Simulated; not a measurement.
# TlZn6: a trial structure relaxed, part 3 of 3

Aim: relax a trial structure of TlZn6 and see where it ends.

DFT PBE, scalar-relativistic, plane waves, PAW.

### Step 4. Relaxation on the finer mesh

The end of the coarse run is made exact in the group found at a tolerance of 0.06 Å and reduced to its primitive cell.

File input.yaml:

```yaml
crystal:
  lattice:
    - [6.0796706326, 0.0, 0.0]
    - [0.0, 6.0796706326, 0.0]
    - [0.0, 0.0, 6.0796706326]
  atoms:
    - { symbol: Zn, position: [0.1940083351, 0.5, 0.5] }
    - { symbol: Zn, position: [0.5, 0.1940083351, 0.5] }
    - { symbol: Zn, position: [0.8059916649, 0.5, 0.5] }
    - { symbol: Zn, position: [0.5, 0.8059916649, 0.5] }
    - { symbol: Zn, position: [0.5, 0.5, 0.1940083351] }
    - { symbol: Zn, position: [0.5, 0.5, 0.8059916649] }
    - { symbol: Tl, position: [0.0, 0.0, 0.0] }
basis:
  ecutwfc: 420
kpoints:
  mp_grid: { grid: [6, 6, 6] }
hamiltonian:
  xc: pbe
scf:
  occupations: { method: gaussian, width: 0.1 }
output:
  forces: true
  stress: true
  eigenvalues: true
relax:
  adjacent_minimum: "off"
  f_tol: 0.01
  max_steps: 80
  cell: { stress_tol: 0.05 }
```

The run is started by

```console
> dft run input.yaml --threads 1 --pin off --max-ram 2048MiB --backend cpu --events-out ev --progress --plain --runs-dir out
```

What it wrote:

```text
Warning: RAYON_NUM_THREADS=1 ignored (pool sized by the plan → 1); use --threads N
Engine: dft, x86_64-unknown-linux-gnu
Pseudopotentials: kind: paw
Pseudopotential: Zn, paw, valence charge 12, recommended cutoff 420 eV (normal), Zn.paw
Pseudopotential: Tl, paw, valence charge 13, recommended cutoff 420 eV (normal), Tl.paw
Functional definition: PBE
  parameter kappa = 0.804
  parameter beta = 0.06672455060314922
  exchange = pbe_x(kappa = kappa, mu = beta*pi^2/3)
  correlation = pbe_c(beta = beta)
Crystal: 7 atoms, lattice volume = 224.719 Å³
Basis set: ecut = 420 eV, 4385 PW (Γ), exchange–correlation on 90×90×90 points (8 copies of the dense FFT grid, shifted against one another)
Bands: 51, of which v1, the nominal top of the filled ones, is band 43 counted from 1 (42 counted from 0)
Symmetry: 48 space group operations
Space group: Pm-3m (ITA 221), of the structure as read, at distance tolerance 6.1e-5 Å
k-points: 20 of 216
Non-local potential: Zn, projectors of the file, l = 0: 2, l = 1: 2, l = 2: 3, l = 3: 1
Non-local potential: Tl, projectors of the file, l = 0: 2, l = 1: 2, l = 2: 2, l = 3: 1
PAW form: soft (Blöchl's): semilocal exchange-correlation on the pseudo side does not see the compensation charge
PAW one-centre angular grid: Zn, 590 points (default); XC on 64 Gauss nodes
PAW one-centre angular grid: Tl, 590 points (default); XC on 64 Gauss nodes
Initial density: superposition of atomic densities (neutral atoms: chi_scale 0, normalization atom), corrected by the library's trained network
Initial wavefunctions: pseudopotential atomic-orbital guess
Functional: x = pbe(κ = 0.804, μ = 0.2195149727645171), c = pbe(β = 0.06672455060314922)
SCF iter   1: F=—  HF=-31355.083706 eV  |F-HF|=—  |Δ(HF+E_count)|=         —  Δρ=1.21e-3  dr2=1.03e-2  ethr=1.77e-3  ⟨swp⟩=8.4  Hψ=4649  notcnv=0
preconditioner: auto → LDOS  [metal: Δε(μ)=0.038 eV  Ē_g=9.260 eV  σ=0.100 eV  W_gap=0.21  n_scr=56 (ndim 8)  ℏωp=22.8 eV  f_vac=0.137  D(μ)=4.47/eV (n_scr^D=26)  β→1.0]
SCF iter   2: F=—  HF=-31355.083461 eV  |F-HF|=—  |Δ(HF+E_count)|=   2.45e-4  Δρ=1.07e-3  dr2=3.92e-3  ethr=1.22e-5  ⟨swp⟩=2.0  Hψ=1911  notcnv=0
SCF iter   3: F=—  HF=-31355.084859 eV  |F-HF|=—  |Δ(HF+E_count)|=   1.40e-3  Δρ=1.83e-3  dr2=4.59e-3  ethr=4.61e-6  ⟨swp⟩=2.0  Hψ=1739  notcnv=0
SCF iter   4: F=—  HF=-31355.082568 eV  |F-HF|=—  |Δ(HF+E_count)|=   2.29e-3  Δρ=2.66e-4  dr2=2.70e-4  ethr=4.61e-6  ⟨swp⟩=2.0  Hψ=1708  notcnv=0
SCF iter   5: F=—  HF=-31355.082513 eV  |F-HF|=—  |Δ(HF+E_count)|=   5.51e-5  Δρ=7.63e-5  dr2=2.46e-5  ethr=3.18e-7  ⟨swp⟩=2.0  Hψ=1738  notcnv=0
SCF iter   6: F=—  HF=-31355.082495 eV  |F-HF|=—  |Δ(HF+E_count)|=   1.75e-5  Δρ=2.71e-5  dr2=1.09e-6  ethr=2.89e-8  ⟨swp⟩=2.0  Hψ=1866  notcnv=0
SCF iter   7: F=-31355.082499 eV  HF=-31355.082499 eV  |F-HF|=8.45e-8  |Δ(HF+E_count)|=   4.06e-6  Δρ=3.95e-6  dr2=4.54e-8  ethr=1.18e-10  ⟨swp⟩=7.8  Hψ=5113  notcnv=0
SCF 1 converged in 7 iterations: F = -31355.082499 eV  dr2 = 4.54e-8
relax step   1: F+E_penalty+E_count = -31355.08249942 eV  Δ(F+E_penalty+E_count) = +0.000e0 eV  max|allowed force component| = 1.325e-1 eV/Å  Δτ_max = 0.0000 Å  P = -0.444 GPa  Ω = 224.719 Å³  (7 SCF iters, dr2 threshold 1.00e-7 eV, accepted)
Crystal: 7 atoms, lattice volume = 222.837 Å³
Initial density: handed on by an earlier stage of this run
Initial wavefunctions: those handed on with the density
iter 1 solved again at ethr=5.02e-7 eV; its pass at ethr=3.10e-3 eV (dr2=4.27e-4 eV) is discarded
SCF iter   1: F=—  HF=-31355.089454 eV  |F-HF|=—  |Δ(HF+E_count)|=         —  Δρ=5.20e-4  dr2=4.12e-4  ethr=5.02e-7  ⟨swp⟩=2.5  Hψ=4487  notcnv=0
preconditioner: auto → LDOS  [metal: Δε(μ)=0.036 eV  Ē_g=9.276 eV  σ=0.100 eV  W_gap=0.20  n_scr=56 (ndim 8)  ℏωp=22.9 eV  f_vac=0.133  D(μ)=4.44/eV (n_scr^D=26)  β→1.0]
SCF iter   2: F=—  HF=-31355.089759 eV  |F-HF|=—  |Δ(HF+E_count)|=   3.06e-4  Δρ=8.40e-4  dr2=8.80e-4  ethr=4.85e-7  ⟨swp⟩=2.0  Hψ=1774  notcnv=0
SCF iter   3: F=—  HF=-31355.089345 eV  |F-HF|=—  |Δ(HF+E_count)|=   4.14e-4  Δρ=1.22e-4  dr2=2.17e-5  ethr=4.85e-7  ⟨swp⟩=2.0  Hψ=1770  notcnv=0
SCF iter   4: F=—  HF=-31355.089331 eV  |F-HF|=—  |Δ(HF+E_count)|=   1.44e-5  Δρ=1.38e-5  dr2=7.91e-7  ethr=2.56e-8  ⟨swp⟩=2.0  Hψ=1768  notcnv=0
SCF iter   5: F=-31355.089331 eV  HF=-31355.089331 eV  |F-HF|=3.54e-8  |Δ(HF+E_count)|=   1.52e-7  Δρ=5.77e-6  dr2=7.10e-8  ethr=8.24e-10  ⟨swp⟩=5.5  Hψ=4023  notcnv=0
SCF 2 converged in 5 iterations: F = -31355.089331 eV  dr2 = 7.10e-8
relax step   2: F+E_penalty+E_count = -31355.08933057 eV  Δ(F+E_penalty+E_count) = -6.831e-3 eV  max|allowed force component| = 4.577e-2 eV/Å  Δτ_max = 0.0041 Å  P = -0.255 GPa  Ω = 222.837 Å³  energy of the carried Pulay correction = +4.860e-4 eV  (5 SCF iters, dr2 threshold 7.00e-7 eV, accepted)
Crystal: 7 atoms, lattice volume = 220.394 Å³
Basis set: ecut = 420 eV, 4337 PW (Γ), exchange–correlation on 90×90×90 points (8 copies of the dense FFT grid, shifted against one another)
iter 1 solved again at ethr=6.63e-7 eV; its pass at ethr=3.10e-3 eV (dr2=5.64e-4 eV) is discarded
SCF iter   1: F=—  HF=-31355.092392 eV  |F-HF|=—  |Δ(HF+E_count)|=         —  Δρ=6.45e-4  dr2=6.16e-4  ethr=6.63e-7  ⟨swp⟩=2.5  Hψ=4432  notcnv=0
preconditioner: auto → LDOS  [metal: Δε(μ)=0.031 eV  Ē_g=9.304 eV  σ=0.100 eV  W_gap=0.17  n_scr=56 (ndim 8)  ℏωp=23.1 eV  f_vac=0.131  D(μ)=4.39/eV (n_scr^D=26)  β→1.0]
SCF iter   2: F=—  HF=-31355.092839 eV  |F-HF|=—  |Δ(HF+E_count)|=   4.46e-4  Δρ=1.05e-3  dr2=1.34e-3  ethr=6.63e-7  ⟨swp⟩=2.0  Hψ=1774  notcnv=0  recentre
SCF iter   3: F=—  HF=-31355.092199 eV  |F-HF|=—  |Δ(HF+E_count)|=   6.40e-4  Δρ=1.75e-4  dr2=4.62e-5  ethr=6.63e-7  ⟨swp⟩=2.0  Hψ=1771  notcnv=0
SCF iter   4: F=—  HF=-31355.092171 eV  |F-HF|=—  |Δ(HF+E_count)|=   2.80e-5  Δρ=1.67e-5  dr2=4.71e-7  ethr=5.43e-8  ⟨swp⟩=2.0  Hψ=1679  notcnv=0
SCF iter   5: F=-31355.092171 eV  HF=-31355.092171 eV  |F-HF|=8.39e-8  |Δ(HF+E_count)|=   3.58e-7  Δρ=8.48e-6  dr2=1.14e-7  ethr=1.91e-10  ⟨swp⟩=5.2  Hψ=4051  notcnv=0
SCF 3 converged in 5 iterations: F = -31355.092171 eV  dr2 = 1.14e-7
relax step   3: F+E_penalty+E_count = -31355.09217127 eV  Δ(F+E_penalty+E_count) = -2.841e-3 eV  max|allowed force component| = 7.640e-3 eV/Å  Δτ_max = 0.0022 Å  P = +0.003 GPa  Ω = 220.394 Å³  energy of the carried Pulay correction = +1.123e-3 eV  (5 SCF iters, dr2 threshold 1.62e-7 eV, accepted)
Initial wavefunctions: pseudopotential atomic-orbital guess (no wavefunctions were taken with the density)
iter 1 solved again at ethr=7.61e-8 eV; its pass at ethr=3.10e-3 eV (dr2=6.47e-5 eV) is discarded
SCF iter   1: F=—  HF=-31355.091074 eV  |F-HF|=—  |Δ(HF+E_count)|=         —  Δρ=2.14e-5  dr2=3.02e-7  ethr=7.61e-8  ⟨swp⟩=3.0  Hψ=7616  notcnv=0
preconditioner: auto → LDOS  [metal: Δε(μ)=0.032 eV  Ē_g=9.316 eV  σ=0.100 eV  W_gap=0.18  n_scr=56 (ndim 8)  ℏωp=23.1 eV  f_vac=0.130  D(μ)=4.39/eV (n_scr^D=26)  β→1.0]
SCF iter   2: F=—  HF=-31355.091063 eV  |F-HF|=—  |Δ(HF+E_count)|=   1.13e-5  Δρ=5.52e-5  dr2=3.75e-6  ethr=3.55e-10  ⟨swp⟩=3.0  Hψ=2466  notcnv=0
SCF iter   3: F=—  HF=-31355.091061 eV  |F-HF|=—  |Δ(HF+E_count)|=   1.40e-6  Δρ=4.00e-5  dr2=1.94e-6  ethr=3.55e-10  ⟨swp⟩=3.0  Hψ=2466  notcnv=0
SCF iter   4: F=—  HF=-31355.091060 eV  |F-HF|=—  |Δ(HF+E_count)|=   8.26e-7  Δρ=1.40e-5  dr2=2.35e-7  ethr=3.55e-10  ⟨swp⟩=2.0  Hψ=1774  notcnv=0
SCF iter   5: F=—  HF=-31355.091060 eV  |F-HF|=—  |Δ(HF+E_count)|=   1.09e-7  Δρ=2.51e-6  dr2=7.91e-9  ethr=2.76e-10  ⟨swp⟩=2.0  Hψ=1640  notcnv=0
SCF iter   6: F=—  HF=-31355.091060 eV  |F-HF|=—  |Δ(HF+E_count)|=   3.07e-9  Δρ=2.83e-7  dr2=2.75e-10  ethr=9.30e-12  ⟨swp⟩=2.0  Hψ=1774  notcnv=0
SCF iter   7: F=-31355.091060 eV  HF=-31355.091060 eV  |F-HF|=7.28e-12  |Δ(HF+E_count)|=  9.46e-11  Δρ=8.37e-8  dr2=3.09e-11  ethr=1.00e-12  ⟨swp⟩=5.0  Hψ=3766  notcnv=0
SCF 4 converged in 7 iterations: F = -31355.091060 eV  dr2 = 3.09e-11
relax step   4: F+E_penalty+E_count = -31355.09106030 eV  Δ(F+E_penalty+E_count) = +1.111e-3 eV  max|allowed force component| = 7.829e-3 eV/Å  Δτ_max = 0.0000 Å  P = +0.003 GPa  Ω = 220.394 Å³  stress off target by 2.88e-3 GPa  SCF on the basis re-selected at this cell (its energy is not comparable with the rows above)  (7 SCF iters)
basis re-selected at this cell: Δ(F+E_penalty+E_count) = +1.111e-3 eV, ΔP = +0.000 GPa vs the last step (what re-selecting the basis moved, of the pressure what is left beyond the Pulay correction that the steps carried, after the strain that the cell walked since its last selection, with what the two solves' SCF thresholds leave and, on support functions, any second-order correction that the steps lacked; it is no measure of the basis error at this ecutwfc). This SCF's stress stands 2.88e-3 GPa from its target on what of the cell is left free (relax.cell.stress_tol is 5.00e-2 GPa) and its largest allowed force component is 7.83e-3 eV/Å (relax.f_tol is 1.00e-2 eV/Å): within both
SCF converged after 7 iterations
Free energy (F): -31355.091060 eV
Harris-Foulkes:  -31355.091060 eV  (|F-HF|=7.28e-12)
Internal energy: -31355.069110 eV  (E = F + TS)
E sigma→0 (E₀):  -31355.080085 eV
Entropy (-TS):   -0.021950 eV (-3.136 meV/atom)
Fermi energy:    4.273378 eV
--- Per-component energies (eV) ---
  E_band       = -247.136630
  E_kinetic    = 1111.288753
  E_local      = -15313.778345  (includes V_loc(G=0)·N_el)
  E_nonlocal   = 3978.289299
  E_hartree    = 6519.488507
  E_xc         = -1051.068102
  E_vxc        = -448.478721  (∫ρ·V_xc dr)
  E_paw        = -21106.967679  (= ΣΔE_a)
  E_vpaw       = -2613.432667  (= ΣTr[D̂ρ^β])
  E_aug_tail   = -0.002128  (compensation charges beyond the density's cutoff)
  E_ewald      = -5492.319415
  E_smearing   = -0.021950  (= −TS)
  E_closure    = 0.000000  (closes the sum)
  Σ components = -31355.091060   (vs F -31355.091060, Δ=0.00e0)
--- Forces (eV/Å), atoms counted from 1 ---
  atom   1  Zn    -0.00782910     0.00000000     0.00000000
  atom   2  Zn     0.00000000    -0.00782910    -0.00000000
  atom   3  Zn     0.00782910    -0.00000000    -0.00000000
  atom   4  Zn    -0.00000000     0.00782910     0.00000000
  atom   5  Zn    -0.00000000     0.00000000    -0.00782910
  atom   6  Zn     0.00000000    -0.00000000     0.00782910
  atom   7  Tl     0.00000000     0.00000000     0.00000000
  max |Σ_I F_I| component: 3.64e-17 eV/Å
--- Stress (GPa, compression-positive) ---
        0.002875       0.000000       0.000000
        0.000000       0.002875      -0.000000
        0.000000      -0.000000       0.002875
  P = ⅓ Tr σ = 0.0029 GPa (0.029 kbar)
--- Band table (eV; the first three rows and the last of 20) ---
  k-point 0: bands = ["-7.7278", "-7.7278", "-7.7268", "-7.7268", "-7.7268", "-4.6491", "-3.5551", "-3.5551", "-3.5551", "-3.2971", "-3.2971", "-3.2883", "-3.2883", "-3.2883", "-3.1982", "-3.1982", "-3.1982", "-3.1924", "-3.1924", "-3.1732", "-2.9905", "-2.8468", "-2.8468", "-2.8468", "-2.7662", "-2.7662", "-2.7662", "-2.7077", "-2.7077", "-2.6054", "-2.6030", "-2.6030", "-2.6030", "-2.3485", "-2.3485", "-2.3485", "-1.4498", "1.5368", "1.5368", "1.5838", "1.5838", "1.5838", "3.1324", "6.0965", "6.0965", "6.0965", "6.6494", "6.6494", "6.6494", "7.6820", "7.6820"]
  k-point 1: bands = ["-7.7277", "-7.7273", "-7.7269", "-7.7269", "-7.7267", "-4.5997", "-3.5956", "-3.5443", "-3.5443", "-3.3353", "-3.3353", "-3.2965", "-3.2919", "-3.2846", "-3.2124", "-3.1933", "-3.1810", "-3.1713", "-3.1486", "-3.1486", "-2.9353", "-2.8657", "-2.8657", "-2.8353", "-2.7813", "-2.7376", "-2.7376", "-2.7150", "-2.7077", "-2.6025", "-2.6025", "-2.5976", "-2.5972", "-2.3815", "-2.3815", "-2.3485", "-1.5264", "0.6460", "1.5506", "1.6718", "1.6718", "2.3859", "3.3973", "5.5098", "5.5098", "6.2412", "6.6709", "6.7589", "6.7589", "7.3103", "8.2727"]
  k-point 2: bands = ["-7.7277", "-7.7272", "-7.7272", "-7.7267", "-7.7263", "-4.4851", "-3.6878", "-3.5139", "-3.5139", "-3.4022", "-3.4022", "-3.2953", "-3.2845", "-3.2755", "-3.2223", "-3.1979", "-3.1974", "-3.1462", "-3.0808", "-3.0808", "-2.8983", "-2.8983", "-2.8105", "-2.8070", "-2.7823", "-2.7354", "-2.7077", "-2.6735", "-2.6735", "-2.6015", "-2.6015", "-2.5846", "-2.5834", "-2.4646", "-2.4646", "-2.3485", "-1.7607", "0.1204", "1.5789", "1.8761", "1.8761", "2.3677", "4.5802", "4.7627", "4.7627", "6.4483", "6.7158", "6.8344", "7.0048", "7.0048", "8.5057"]
  k-point 19: bands = ["-7.7282", "-7.7282", "-7.7282", "-7.7248", "-7.7248", "-3.6103", "-3.6051", "-3.6051", "-3.6051", "-3.5967", "-3.5967", "-3.5967", "-3.2887", "-3.1036", "-3.1036", "-3.0957", "-3.0957", "-3.0957", "-3.0888", "-3.0888", "-3.0888", "-2.8574", "-2.8574", "-2.8574", "-2.8422", "-2.8422", "-2.8422", "-2.7863", "-2.7863", "-2.5332", "-2.4751", "-2.4751", "-2.4751", "-2.3907", "-2.3907", "-2.3171", "-1.5961", "-0.0482", "-0.0482", "-0.0482", "3.1257", "3.1257", "3.1257", "6.4280", "6.4280", "6.4280", "7.6553", "7.6553", "7.6553", "8.3129", "8.3129"]
--- Relaxed structure (3 steps of the walk, 3 accepted, 1 SCFs on fresh bases) ---
  F+E_penalty+E_count = -31355.09106030 eV   max|allowed force component| = 7.829e-3 eV/Å   (the final SCF, on the basis selected at the relaxed cell)
  cell:  # Å, volume = 220.3935 Å³
    - [6.040407912421889, 1.2197556314452493e-33, 9.62964972193618e-35]
    - [4.493836536903551e-34, 6.040407912421889, -6.419766481290786e-35]
    - [9.62964972193618e-35, -6.419766481290786e-35, 6.040407912421889]
  atoms:
    - { symbol: Zn, position: [0.1950607408621284, 0.49999999999999994, 0.49999999999999994] }
    - { symbol: Zn, position: [0.49999999999999994, 0.1950607408621284, 0.49999999999999994] }
    - { symbol: Zn, position: [0.8049392591378717, 0.49999999999999994, 0.49999999999999994] }
    - { symbol: Zn, position: [0.49999999999999994, 0.8049392591378717, 0.49999999999999994] }
    - { symbol: Zn, position: [0.49999999999999994, 0.49999999999999994, 0.1950607408621284] }
    - { symbol: Zn, position: [0.49999999999999994, 0.49999999999999994, 0.8049392591378717] }
    - { symbol: Tl, position: [2.0380844160900957e-20, 4.0761688321802714e-20, -2.038084416090136e-20] }
```

It took 35 s on 1 thread of Intel Xeon 6975P-C (Granite Rapids), shared host; peak memory 0.62 GiB.

Relaxation path:

```
step  E - E(step 1) (eV/cell)  largest force component (eV/Å)  pressure (GPa)  volume (Å³)
   1                   0.0000                          0.1325           -0.44       224.72
   2                  -0.0068                          0.0458           -0.25       222.84
   3                  -0.0097                          0.0076            0.00       220.39
   4                  -0.0086                          0.0078            0.00       220.39
```

Step 1 is the start. Step 4 repeats the geometry before it on a plane-wave basis chosen anew for that cell, so its energy need not be comparable with the rows above.

|  | before | after | change |
| --- | --- | --- | --- |
| a (Å) | 6.080 | 6.040 | -0.6 % |
| b (Å) | 6.080 | 6.040 | -0.6 % |
| c (Å) | 6.080 | 6.040 | -0.6 % |
| volume (Å³/atom) | 32.10 | 31.48 | -1.9 % |
| shortest distance (Å) | 2.359 | 2.356 | -0.1 % |
| space group (0.01 Å) | Pm-3m | Pm-3m | same |

The run keeps the 48 symmetry operations of the start, so it could not have lowered the symmetry.

### Step 5. Changing settings: mp_grid.grid [2, 2, 2], occupations.method tetrahedron_uncorrected, accuracy high, ecutwfc left out, width left out

File input.yaml:

```yaml
crystal:
  lattice:
    - [6.0404079124, 0.0, 0.0]
    - [0.0, 6.0404079124, 0.0]
    - [0.0, 0.0, 6.0404079124]
  atoms:
    - { symbol: Zn, position: [0.1950607409, 0.5, 0.5] }
    - { symbol: Zn, position: [0.5, 0.1950607409, 0.5] }
    - { symbol: Zn, position: [0.8049392591, 0.5, 0.5] }
    - { symbol: Zn, position: [0.5, 0.8049392591, 0.5] }
    - { symbol: Zn, position: [0.5, 0.5, 0.1950607409] }
    - { symbol: Zn, position: [0.5, 0.5, 0.8049392591] }
    - { symbol: Tl, position: [0.0, 0.0, 0.0] }
kpoints:
  mp_grid: { grid: [2, 2, 2] }
hamiltonian:
  xc: pbe
scf:
  occupations: { method: tetrahedron_uncorrected }
output:
  forces: true
  eigenvalues: true
  stress: true
accuracy: high
```

The run is started by

```console
> dft run input.yaml --threads 1 --pin off --max-ram 2048MiB --backend cpu --events-out ev --progress --plain --runs-dir out
```

What it wrote, cut to the lines that bear on the results:

```text
Warning: RAYON_NUM_THREADS=1 ignored (pool sized by the plan → 1); use --threads N
band count auto-derived: 57 (N_el = 85.0; filled up to band 43; 51 by the electrons, moments and atoms)
[...]
[... 4 set-up lines as earlier in the session ...]
[...]
Crystal: 7 atoms, lattice volume = 220.394 Å³
[...]
  atom   3  Zn    -0.15485419     0.00000000     0.00000000
  atom   4  Zn    -0.00000000    -0.15485419     0.00000000
  atom   5  Zn    -0.00000000     0.00000000     0.15485419
  atom   6  Zn    -0.00000000     0.00000000    -0.15485419
  atom   7  Tl     0.00000000     0.00000000     0.00000000
[...]
--- Stress (GPa, compression-positive) ---
       -0.120914       0.000000       0.000000
        0.000000      -0.120914       0.000000
        0.000000       0.000000      -0.120914
  P = ⅓ Tr σ = -0.1209 GPa (-1.209 kbar)
--- Band table (eV) ---
[...]
```

Wall time 2.6 s (1 thread of Intel Xeon 6975P-C (Granite Rapids), shared host); peak memory 0.5 GiB.

| run | ending | energy change | pressure (GPa) | gap (eV) | force (eV/Å) | cycles | time |
| --- | --- | --- | --- | --- | --- | --- | --- |
| step 4 | converged | 0 | 0.0 | 0.00 | 0.01 | - | 35 s |
| variant | converged | -122.5 meV/atom (σ→0) | -0.1 | 0.00 | 0.15 | 13 | 2.6 s |

Changing the k-point mesh, smearing and accuracy level moves the energy by -122.5 meV/atom (σ→0 values), and the largest force goes from 0.01 to 0.15 eV/Å. More than one kind of setting changed, and this run alone doesn't tell their shares apart. These settings are too coarse to quote as the system's properties.

### Step 6. What came out

The summary covers parts 1 to 3. Changes of volume or cell count from the first structure of part 1.

| quantity | value |
| --- | --- |
| symmetry at the end (tolerance 0.05 Å) | space group Pm-3m (No. 221) |
| conventional cell | a = 6.040 Å, b = 6.040 Å, c = 6.040 Å, α = 90.00°, β = 90.00°, γ = 90.00° |
| volume | 31.48 Å³/atom |
| energy over the elements | +0.46 eV/atom |
| gap on the mesh | none (metal) |

The space group Pm-3m (No. 221) is kept, and the volume per atom grows by 94.7 % from the first guess. The formation energy is positive, so the separate elements lie lower. No finished test with a distortion of lower symmetry is shown, so the end may be a saddle point. The runs treat Tl without spin-orbit coupling.
